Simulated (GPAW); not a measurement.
Runs of GPAW 26.7.0 on WAu. The structure is cubic, space group F-43m (No. 216). The conventional cell has a = 5.496 Å, b = 5.496 Å, c = 5.496 Å, α = 90.00°, β = 90.00°, γ = 90.00°. W (site symmetry -43m) has 4 Au at 2.38 Å as nearest neighbours. Au (site symmetry -43m) is surrounded by 4 W at 2.38 Å. The cell was built by a generator and needn't be a form met in nature.

| task | level | potentials or basis | cell | k mesh | cutoff (eV) | maxiter | optimizer | fmax | max steps | convergence | gap on the mesh (eV) | pressure (GPa) | relaxed volume (Å³/atom) |
| --- | --- | --- | --- | --- | --- | --- | --- | --- | --- | --- | --- | --- | --- |
| relaxation of cell and atoms | revPBE+D4 | the program's PAW data sets (release 1.2.1) made for this functional, pw | relaxed | 8 × 8 × 8 | 600 | 150 | BFGS | 0.02 eV/Å | 60 | density=1e-05 forces=0.0001 | none | 0.0 | 24.06 |
| relaxation of cell and atoms | revPBE+D3(BJ) | the program's PAW data sets (release 1.2.1) made for this functional, pw | relaxed | 8 × 8 × 8 | 600 | 150 | BFGS | 0.02 eV/Å | 60 | density=1e-05 forces=0.0001 | none | 0.1 | 23.83 |
| relaxation of cell and atoms | revPBE | the program's PAW data sets (release 1.2.1) made for this functional, pw | relaxed | 8 × 8 × 8 | 600 | 150 | BFGS | 0.02 eV/Å | 60 | density=1e-05 forces=0.0001 | none | 0.0 | (a) |
| single point | PBE | GPAW PAW data sets (gpaw-data 1.2.1), pw | as given | 7 × 7 × 7 | 500 | 120 | - | - | - | default | none | 34.2 | - |

Alike in all rows: no spin polarisation; smearing fermi-dirac 0.05 eV.

Q: Fill in the values left out.

A: (a) 25.12.

Caveats: with this Au data set, volumes or pressures lay over 1.5 % or 2 GPa off other programs in two to four cells of ten; the real-space grid changes only in steps as the cell moves (some runs); the volume moved by over 15 % at a fixed basis, so the end points are rough (some runs); pairwise dispersion overbinds metals, which lowers pressure and volume (some runs); the cutoff is short for stress and forces, so pressures can be off by a GPa or more (some runs); the pressure on the cell as given is tens of GPa (some runs).

A k mesh can miss the band edges, and the runs leave out spin-orbit coupling on Au, W.

A gap of «none» marks a metal or a gap under the smearing width.

Not every run made on this cell is shown here.

Wall times with 2 atoms in the input: PBE single point, 14 s; revPBE+D3(BJ) cell relaxation, 1.7 min; revPBE cell relaxation, 2 min; revPBE+D4 cell relaxation, 3.8 min. They ran on one thread of Arm Neoverse V1. The times give a sense of scale, and aren't a controlled comparison. The hosts were shared with other jobs, which can slow a run.
